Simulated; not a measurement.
# ZrGeSe: a Se atom hops into a vacancy

Aim: the barrier for Se14 to jump 3.73 Å into the empty Se site beside it, in a 2×2×1 supercell of ZrGeSe with one Se atom removed. The band relaxes its own ends first.

Program: an electronic-structure code. Level of theory: DFT PBE, plane waves, PAW, scalar-relativistic, no spin polarisation. These are calculated values, not measurements.

## (1) Starting point

The cell holds 23 atoms (Ge8Se7Zr8): a = 7.520 Å, b = 7.520 Å, c = 8.391 Å, α = 90.00°, β = 90.00°, γ = 90.00°.

The empty site lies at (0.00, 1.88, 5.18) Å, and Se14 starts at (3.73, 1.91, 5.22) Å. All atoms were shaken by about 0.02 Å to break the symmetry.

Its coordinates follow in the input file.

## (2) Nudged elastic band

crystal.atoms is the first end and neb.final_atoms the second, which differs in Se14 alone.

File input.yaml:

```yaml
crystal:
  lattice:
    - [7.519918, 0.0, 0.0]
    - [0.0, 7.519918, 0.0]
    - [0.0, 0.0, 8.391426]
  atoms:
    - { symbol: Zr, position: [0.00503047, 0.24822006, 0.26411405] }
    - { symbol: Zr, position: [0.25241288, 0.00141557, 0.73544393] }
    - { symbol: Se, position: [0.25405664, 0.0075661, 0.38054147] }
    - { symbol: Ge, position: [-0.00073695, -0.00191101, -0.00020149] }
    - { symbol: Ge, position: [0.25024228, 0.248339, 0.00132617] }
    - { symbol: Zr, position: [0.00075572, 0.7511826, 0.26233943] }
    - { symbol: Zr, position: [0.24704759, 0.50575288, 0.73567618] }
    - { symbol: Se, position: [0.00087705, 0.75113711, 0.61956887] }
    - { symbol: Se, position: [0.24988992, 0.50363901, 0.37854488] }
    - { symbol: Ge, position: [0.00047077, 0.50211349, -0.00150735] }
    - { symbol: Ge, position: [0.25206439, 0.75094236, -0.00025043] }
    - { symbol: Zr, position: [0.50048559, 0.24333443, 0.26384022] }
    - { symbol: Zr, position: [0.75509196, -0.00222066, 0.7352577] }
    - { symbol: Se, position: [0.49594021, 0.25390168, 0.62233697] }
    - { symbol: Se, position: [0.7480978, 0.00287729, 0.38143202] }
    - { symbol: Ge, position: [0.50218944, 0.00472604, -0.00263865] }
    - { symbol: Ge, position: [0.74964654, 0.2491356, 0.00098834] }
    - { symbol: Zr, position: [0.5001148, 0.74754935, 0.26451412] }
    - { symbol: Zr, position: [0.74880951, 0.49650158, 0.74104625] }
    - { symbol: Se, position: [0.50120103, 0.74462555, 0.61861323] }
    - { symbol: Se, position: [0.75113426, 0.49836217, 0.38111508] }
    - { symbol: Ge, position: [0.50009845, 0.49918836, 0.00282856] }
    - { symbol: Ge, position: [0.74866421, 0.75118042, -0.00129034] }
kpoints:
  mp_grid: { grid: [2, 2, 2] }
magnetization:
  spin_polarized: false
scf:
  occupations: { method: gaussian, width: 0.1 }
hamiltonian:
  pseudopotentials: { kind: paw }
  xc: pbe
basis:
  ecutwfc: 420
neb:
  images: 5
  relax_end_points: true
  climbing: true
  f_tol: 0.05
  max_iterations: 40
  order_check: false
  final_atoms:
    - { symbol: Zr, position: [0.00503047, 0.24822006, 0.26411405] }
    - { symbol: Zr, position: [0.25241288, 0.00141557, 0.73544393] }
    - { symbol: Se, position: [0.25405664, 0.0075661, 0.38054147] }
    - { symbol: Ge, position: [-0.00073695, -0.00191101, -0.00020149] }
    - { symbol: Ge, position: [0.25024228, 0.248339, 0.00132617] }
    - { symbol: Zr, position: [0.00075572, 0.7511826, 0.26233943] }
    - { symbol: Zr, position: [0.24704759, 0.50575288, 0.73567618] }
    - { symbol: Se, position: [0.00087705, 0.75113711, 0.61956887] }
    - { symbol: Se, position: [0.24988992, 0.50363901, 0.37854488] }
    - { symbol: Ge, position: [0.00047077, 0.50211349, -0.00150735] }
    - { symbol: Ge, position: [0.25206439, 0.75094236, -0.00025043] }
    - { symbol: Zr, position: [0.50048559, 0.24333443, 0.26384022] }
    - { symbol: Zr, position: [0.75509196, -0.00222066, 0.7352577] }
    - { symbol: Se, position: [-0.00026557, 0.24999933, 0.61736636] }
    - { symbol: Se, position: [0.7480978, 0.00287729, 0.38143202] }
    - { symbol: Ge, position: [0.50218944, 0.00472604, -0.00263865] }
    - { symbol: Ge, position: [0.74964654, 0.2491356, 0.00098834] }
    - { symbol: Zr, position: [0.5001148, 0.74754935, 0.26451412] }
    - { symbol: Zr, position: [0.74880951, 0.49650158, 0.74104625] }
    - { symbol: Se, position: [0.50120103, 0.74462555, 0.61861323] }
    - { symbol: Se, position: [0.75113426, 0.49836217, 0.38111508] }
    - { symbol: Ge, position: [0.50009845, 0.49918836, 0.00282856] }
    - { symbol: Ge, position: [0.74866421, 0.75118042, -0.00129034] }
```

The run is started by

```console
$ dft run input.yaml --threads 4 --pin off --max-ram 8192MiB --backend cpu --events-out ev --progress --plain --runs-dir out
```

The log of the run, shortened:

```text
Warning: neb: disabling space-group detection — the band's intermediate images generally break the endpoint symmetry, so no spatial operation reduces the k-mesh or symmetrises the density, except that a semilocal band can use its path's symmetry ahead of convergence; time reversal is [...]
Warning: RAYON_NUM_THREADS=4 ignored (pool sized by the plan → 4); use --threads N
[...]
Pseudopotentials: kind: paw
Pseudopotential: Zr, paw, valence charge 12, recommended cutoff 420 eV (normal), Zr.paw
Pseudopotential: Se, paw, valence charge 16, recommended cutoff 420 eV (normal), Se.paw
Pseudopotential: Ge, paw, valence charge 14, recommended cutoff 420 eV (normal), Ge.paw
Functional definition: PBE
[...]
parallel-image band execution: 4 concurrent image workers
NEB image 0
Crystal: 23 atoms, lattice volume = 474.528 Å³
Basis set: ecut = 420 eV, 9309 PW (Γ), exchange–correlation on 108×108×120 points (8 copies of the dense FFT grid, shifted against one another)
Bands: 192, of which v1, the nominal top of the filled ones, is band 160 counted from 1 (159 counted from 0)
Symmetry: 1 space group operations
k-points: 8
[...]
SCF iter   1: F=—  HF=-106135.542833 eV  |F-HF|=—  |Δ(HF+E_count)|=         —  Δρ=4.76e-3  dr2=1.61e-1  ethr=1.77e-3  ⟨swp⟩=5.9  Hψ=5823  notcnv=0
[...]
NSCF: frozen V_eff on 8 k-points
NEB image 6
[...]
NSCF: frozen V_eff on 8 k-points
NEB end point (image 0): max|allowed force component| = 6.325e-1 eV/Å (the criterion of neb.relax_end_points is 1.000e-2)
NEB end point (image 6): max|allowed force component| = 5.852e-1 eV/Å (the criterion of neb.relax_end_points is 1.000e-2)
NEB image 0, for its relaxation
[...]
NEB image 0, for its relaxation
[...]
SCF iter   9: F=—  HF=-106135.342606 eV  |F-HF|=—  |Δ(HF+E_count)|=   2.71e-4  Δρ=1.89e-5  dr2=5.00e-6  ethr=1.34e-8  ⟨swp⟩=2.0  Hψ=2351  notcnv=0  defer=193
```

## (3) The output, continued

The log, continued, shortened:

```text
SCF iter  10: F=—  HF=-106135.342607 eV  |F-HF|=—  |Δ(HF+E_count)|=   5.14e-7  Δρ=7.75e-6  dr2=6.41e-7  ethr=1.56e-9  ⟨swp⟩=2.0  Hψ=2561  notcnv=0  defer=193
[...]
NEB image 0, for its relaxation
[...]
NEB image 0, for its relaxation
[...]
NEB image 0
[...]
NSCF: frozen V_eff on 8 k-points
NEB end point (image 0): relaxed in 37 SCF iterations, 0.198104 eV lower, largest move of an atom 0.080 Å; not tested for a saddle point
NEB image 6, for its relaxation
[...]
NEB image 6, for its relaxation
[...]
NEB image 6, for its relaxation
[...]
NEB image 6, for its relaxation
[...]
NEB image 6
[...]
NSCF: frozen V_eff on 8 k-points
NEB end point (image 6): relaxed in 32 SCF iterations, 0.156687 eV lower, largest move of an atom 0.086 Å; not tested for a saddle point
NEB image 1
[...]
NEB image 2
SCF iter   1: F=—  HF=-106131.209108 eV  |F-HF|=—  |Δ(HF+E_count)|=         —  Δρ=5.53e-3  dr2=2.06e-1  ethr=1.77e-3  ⟨swp⟩=5.9  Hψ=6145  notcnv=0
[...]
```

## (4) The log goes on

Output, continued, shortened:

```text
SCF iter   2: F=—  HF=-106131.207180 eV  |F-HF|=—  |Δ(HF+E_count)|=   1.93e-3  Δρ=3.43e-3  dr2=1.02e-1  ethr=6.44e-5  ⟨swp⟩=1.0  Hψ=1768  notcnv=0
[...]
NEB image 3
[...]
NEB image 4
[...]
NEB image 5
[...]
SCF iter   9: F=-106134.514058 eV  HF=-106134.514058 eV  |F-HF|=2.71e-9  |Δ(HF+E_count)|=   1.77e-7  Δρ=1.47e-6  dr2=1.49e-8  ethr=3.13e-11  ⟨swp⟩=4.0  Hψ=5345  notcnv=0
[...]
NEB iter   1: max|band force component| = 8.151e0 eV/Å  barrier→ = 6.9586 eV  barrier← = 6.9587 eV  Δτ_max = 0.2000 Å  (74 SCF iters)
[...]
NEB iter   5: max|band force component| = 1.004e-1 eV/Å  barrier→ = 3.6214 eV  barrier← = 3.6214 eV  CI = image 3  Δτ_max = 0.0114 Å  (32 SCF iters)
[...]
NEB iter   6: max|band force component| = 4.937e-2 eV/Å  barrier→ = 3.6203 eV  barrier← = 3.6203 eV  CI = image 3  Δτ_max = 0.0000 Å  (29 SCF iters)
SCF converged after 5 iterations
Free energy (F): -106132.112760 eV
[...]
    - { symbol: Zr, position: [0.7506732082899583, -0.02050880318576474, 0.7432618805348823] }
    - { symbol: Se, position: [0.2506740992565142, 0.2502446544937388, 0.6121293180739829] }
    - { symbol: Se, position: [0.7506731570341467, 0.018020998642352386, 0.3914791179677207] }
    - { symbol: Ge, position: [0.5035921682834118, 0.00033305652632959154, -9.924412629056321e-5] }
    - { symbol: Ge, position: [0.7506730444644453, 0.2502435927742318, -0.01742259024261565] }
    - { symbol: Zr, position: [0.5077277609045248, 0.7502437920823596, 0.26324635653249817] }
    - { symbol: Zr, position: [0.7506732004118364, 0.5209960079514715, 0.7432618788669595] }
    - { symbol: Se, position: [0.5040327194856297, 0.7502436047629413, 0.6211545220422646] }
    - { symbol: Se, position: [0.7506731095632937, 0.4824664582051205, 0.39147899535901404] }
    - { symbol: Ge, position: [0.5035926451982952, 0.5001546454797978, -9.894468486183522e-5] }
    - { symbol: Ge, position: [0.7506729376897, 0.7502439808912146, 0.007573440898341206] }
```

Wall time 6.1 min (4 threads of an x86-64 CPU, shared host); peak memory 4.3 GiB.

## (5) Images and barrier

The 5 inner images lie between the fixed ends 0 and 6. Energy is taken from image 0, and the path length is the program's own coordinate along the band.

| image | path (Å) | energy (eV) | Se14 x y z (Å) | band force (eV/Å) |
| --- | --- | --- | --- | --- |
| 0 | 0.000 | 0.0000 | 3.76 1.88 5.22 | - |
| 1 | 0.669 | 0.8787 | 3.17 1.88 5.14 | 0.004 |
| 2 | 1.337 | 2.5801 | 2.54 1.88 5.09 | 0.012 |
| 3* | 2.006 | 3.6203 | 1.89 1.88 5.14 | 0.049 |
| 4 | 2.674 | 2.5799 | 1.23 1.88 5.09 | 0.013 |
| 5 | 3.343 | 0.8782 | 0.60 1.88 5.14 | 0.004 |
| 6 | 4.012 | 0.0000 | 0.01 1.88 5.22 | - |

The star marks the climbing image.

image, energy (eV) and a bar:
```
        0      0.000 
        1      0.879 #######
        2      2.580 #####################
        3      3.620 ##############################
        4      2.580 #####################
        5      0.878 #######
        6      0.000
```

How the highest energy settled:

| iteration | highest image above image 0 (eV) | largest band force (eV/Å) |
| --- | --- | --- |
| 1 | 6.9586 | 8.151 |
| 2 | 4.3268 | 1.916 |
| 3 | 3.7150 | 0.632 |
| 4 | 3.6320 | 0.215 |
| 5 | 3.6214 | 0.100 |
| 6 | 3.6203 | 0.049 |

The band as a trajectory file:

```xyz
23
Lattice="7.520 0.000 0.000 0.000 7.520 0.000 0.000 0.000 8.391" Properties=species:S:1:pos:R:3 pbc="T T T" image=0 dE=0.0000
Zr    0.005    1.883    2.158
Zr    1.912   -0.025    6.201
Se    1.846    0.041    3.214
Ge    0.004    0.016   -0.042
Ge    1.871    1.883   -0.042
Zr    0.005    5.642    2.194
Zr    1.912    3.790    6.201
Se    0.004    5.643    5.223
Se    1.846    3.725    3.214
Ge    0.005    3.749   -0.042
Ge    1.886    5.642    0.015
Zr    3.764    1.882    2.194
Zr    5.616   -0.025    6.201
Se    3.764    1.883    5.222
Se    5.682    0.041    3.214
Ge    3.764    0.001    0.016
Ge    5.658    1.882   -0.042
Zr    3.764    5.642    2.226
Zr    5.617    3.790    6.201
Se    3.765    5.642    5.189
Se    5.683    3.724    3.214
Ge    3.764    3.764    0.016
Ge    5.643    5.642    0.016
23
Lattice="7.520 0.000 0.000 0.000 7.520 0.000 0.000 0.000 8.391" Properties=species:S:1:pos:R:3 pbc="T T T" image=1 dE=0.8787
Zr    0.020    1.882    2.132
Zr    1.859   -0.129    6.265
Se    1.842   -0.032    3.101
Ge    0.003    0.010   -0.016
Ge    1.887    1.882   -0.042
Zr   -0.020    5.642    2.201
Zr    1.859    3.893    6.265
Se   -0.031    5.642    5.219
Se    1.842    3.796    3.101
Ge    0.003    3.755   -0.016
Ge    1.919    5.642    0.089
Zr    3.746    1.882    2.173
Zr    5.612   -0.060    6.213
Se    3.172    1.882    5.140
Se    5.667    0.100    3.258
Ge    3.794   -0.001    0.011
Ge    5.676    1.882   -0.104
Zr    3.805    5.642    2.230
Zr    5.612    3.825    6.213
Se    3.767    5.642    5.206
Se    5.667    3.665    3.258
Ge    3.794    3.765    0.011
Ge    5.662    5.642    0.043
23
Lattice="7.520 0.000 0.000 0.000 7.520 0.000 0.000 0.000 8.391" Properties=species:S:1:pos:R:3 pbc="T T T" image=2 dE=2.5801
Zr    0.023    1.882    2.114
Zr    1.850   -0.224    6.329
Se    1.857   -0.072    3.009
Ge   -0.006    0.007   -0.002
Ge    1.886    1.882   -0.039
Zr   -0.031    5.642    2.201
Zr    1.850    3.988    6.329
Se   -0.027    5.642    5.210
Se    1.857    3.836    3.009
Ge   -0.006    3.757   -0.002
Ge    1.918    5.642    0.143
Zr    3.734    1.882    2.154
Zr    5.635   -0.127    6.235
Se    2.545    1.882    5.088
Se    5.657    0.127    3.280
Ge    3.796    0.000    0.005
Ge    5.665    1.882   -0.139
Zr    3.815    5.642    2.223
Zr    5.635    3.892    6.235
Se    3.775    5.642    5.217
Se    5.657    3.637    3.280
Ge    3.796    3.764    0.005
Ge    5.657    5.642    0.063
23
Lattice="7.520 0.000 0.000 0.000 7.520 0.000 0.000 0.000 8.391" Properties=species:S:1:pos:R:3 pbc="T T T" image=3 dE=3.6203
Zr    0.024    1.882    2.117
Zr    1.885   -0.294    6.347
Se    1.885   -0.081    2.965
Ge   -0.017    0.003   -0.001
Ge    1.885    1.882   -0.033
Zr   -0.048    5.642    2.209
Zr    1.885    4.058    6.347
Se   -0.020    5.642    5.212
Se    1.885    3.845    2.965
Ge   -0.017    3.761   -0.001
Ge    1.885    5.642    0.175
Zr    3.746    1.882    2.117
Zr    5.645   -0.154    6.237
Se    1.885    1.882    5.137
Se    5.645    0.136    3.285
Ge    3.787    0.003   -0.001
Ge    5.645    1.882   -0.146
Zr    3.818    5.642    2.209
Zr    5.645    3.918    6.237
Se    3.790    5.642    5.212
Se    5.645    3.628    3.285
Ge    3.787    3.761   -0.001
Ge    5.645    5.642    0.064
23
Lattice="7.520 0.000 0.000 0.000 7.520 0.000 0.000 0.000 8.391" Properties=species:S:1:pos:R:3 pbc="T T T" image=4 dE=2.5799
Zr    0.036    1.882    2.154
Zr    1.920   -0.224    6.328
Se    1.913   -0.072    3.008
Ge   -0.026    0.000    0.004
Ge    1.885    1.882   -0.039
Zr   -0.045    5.642    2.223
Zr    1.920    3.988    6.328
Se   -0.005    5.642    5.216
Se    1.913    3.835    3.008
Ge   -0.026    3.763    0.004
Ge    1.853    5.642    0.142
Zr    3.747    1.882    2.114
Zr    5.655   -0.128    6.234
Se    1.225    1.882    5.088
Se    5.633    0.127    3.279
Ge    3.776    0.007   -0.003
Ge    5.625    1.882   -0.140
Zr    3.801    5.642    2.201
Zr    5.655    3.891    6.234
Se    3.797    5.642    5.209
Se    5.633    3.636    3.279
Ge    3.776    3.756   -0.003
Ge    5.633    5.642    0.063
23
Lattice="7.520 0.000 0.000 0.000 7.520 0.000 0.000 0.000 8.391" Properties=species:S:1:pos:R:3 pbc="T T T" image=5 dE=0.8782
Zr    0.024    1.881    2.172
Zr    1.911   -0.130    6.264
Se    1.928   -0.033    3.100
Ge   -0.024   -0.001    0.010
Ge    1.883    1.881   -0.043
Zr   -0.035    5.641    2.229
Zr    1.911    3.892    6.264
Se    0.003    5.641    5.205
Se    1.928    3.796    3.100
Ge   -0.024    3.764    0.010
Ge    1.851    5.641    0.088
Zr    3.750    1.881    2.131
Zr    5.678   -0.061    6.212
Se    0.598    1.881    5.139
Se    5.623    0.099    3.257
Ge    3.767    0.009   -0.017
Ge    5.614    1.881   -0.106
Zr    3.790    5.641    2.200
Zr    5.678    3.824    6.212
Se    3.801    5.641    5.217
Se    5.623    3.664    3.257
Ge    3.767    3.754   -0.017
Ge    5.628    5.641    0.042
23
Lattice="7.520 0.000 0.000 0.000 7.520 0.000 0.000 0.000 8.391" Properties=species:S:1:pos:R:3 pbc="T T T" image=6 dE=0.0000
Zr    0.006    1.881    2.192
Zr    1.858   -0.027    6.199
Se    1.924    0.039    3.213
Ge    0.006   -0.001    0.014
Ge    1.900    1.881   -0.044
Zr    0.005    5.641    2.225
Zr    1.858    3.789    6.199
Se    0.006    5.641    5.186
Se    1.924    3.723    3.213
Ge    0.006    3.763    0.014
Ge    1.884    5.641    0.014
Zr    3.766    1.881    2.156
Zr    5.674   -0.027    6.199
Se    0.006    1.881    5.222
Se    5.608    0.039    3.213
Ge    3.766    0.015   -0.044
Ge    5.631    1.881   -0.044
Zr    3.766    5.641    2.192
Zr    5.674    3.789    6.199
Se    3.766    5.641    5.222
Se    5.608    3.723    3.213
Ge    3.766    3.747   -0.044
Ge    5.647    5.641    0.014
```

## (6) Results

| quantity | value |
| --- | --- |
| relaxation of the ends | 0.198 eV lower, moves up to 0.08 Å; 0.157 eV lower, moves up to 0.09 Å |
| barrier forwards | 3.62 eV |
| barrier backwards | 3.62 eV |
| second end relative to first | 0.000 eV |
| highest image | 3 of 0 to 6, climbing |
| band iterations | 6 |

In words: Along this path the system climbs 3.62 eV from the first end (140 kT at 300 K); with a typical attempt rate of 10^13 per second that is roughly 10^-48 events a second. The ends differ by 1 meV at most. The input switches the test of curvatures off, so the top was not shown to be a first-order saddle. The cell of 23 atoms is small, so the barrier is not converged with size.
